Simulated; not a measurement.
# AlCu3: the cost of one run

Method: DFT PBE, scalar-relativistic, plane waves, PAW.

1 further run of the same task is left out (set aside as unsound or not needed). Runs told in other sessions of the task aren't counted.

**1. The starting structure**

The structure is cubic, space group Pm-3m (No. 221). Conventional cell: a = 3.686 Å, b = 3.686 Å, c = 3.686 Å, α = 90.00°, β = 90.00°, γ = 90.00°. Al (site symmetry m-3m) has 12 Cu at 2.61 Å in its first shell of neighbours. Around Cu (site symmetry 4/mmm) lie 4 Al at 2.61 Å and 8 Cu at 2.61 Å.

Structure file:

```xyz
4
Lattice="3.6862 0.0000 0.0000 0.0000 3.6862 0.0000 0.0000 0.0000 3.6862" Properties=species:S:1:pos:R:3 pbc="T T T"
Al    0.0000    0.0000    0.0000
Cu    1.8431    1.8431    0.0000
Cu    1.8431    0.0000    1.8431
Cu    0.0000    1.8431    1.8431
```

It goes back to an entry of the Materials Project, which need not be the stable form.

It is the result of an earlier relaxation at this level (volume 12.52 Å³/atom; gap on the mesh: none (metal)).

**2. What is varied**

The energy is mapped over a normal mode and a strain (zone-centre modes of the cell shown) (x along [1 0 0], y along [0 1 0], z along [0 0 1] of the conventional cell).

- amplitude of mode 5 (152 cm⁻¹), largest displacement in the unstrained cell: 7 values from −0.105 to 0.105 Å
- equal normal strain along x, y and z: 7 values from −2.50 to 2.50 %

Nothing else is relaxed (the pattern is fixed in fractional coordinates). Energies count from the relaxed high-symmetry cell. Points are written as (first, second).

The modes come from a phonon run on the reference cell, made beforehand.

The patterns, per unit of each coordinate (Å):

```
atom     x1      y1     z1
 Al1  0.000   0.000  0.000
 Cu2  0.000   1.000  0.000
 Cu3  0.000   0.000  0.000
 Cu4  0.000  -1.000  0.000
```

**3. Point (−0.105 Å, −2.50 %)**

The input, input.yaml:

```yaml
crystal:
  lattice:
    - [3.5940763736, 0.0, 0.0]
    - [0.0, 3.5940763736, 0.0]
    - [0.0, 0.0, 3.5940763736]
  atoms:
    - { symbol: Al, position: [0.0, 0.0, 0.0] }
    - { symbol: Cu, position: [0.5, 0.4715156303, 0.0] }
    - { symbol: Cu, position: [0.5, 0.0, 0.5] }
    - { symbol: Cu, position: [0.0, 0.5284843697, 0.5] }
basis:
  ecutwfc: 520.0
kpoints:
  mp_grid: { grid: [12, 12, 12] }
hamiltonian:
  xc: pbe
  pseudopotentials: { kind: paw, paw: { folder: soft_1 } }
scf:
  occupations: { method: gaussian, width: 0.15 }
output:
  forces: true
  stress: true
  eigenvalues: true
```

Run with:

```console
dft run input.yaml --threads 2 --pin off --max-ram 4096MiB --backend cpu --events-out ev --progress --plain --runs-dir out
```

**Question.** How long does this run take on 2 threads of Arm Neoverse N1, shared host, and how much memory does it need?

About 47 s, with a peak of 0.55 GiB.
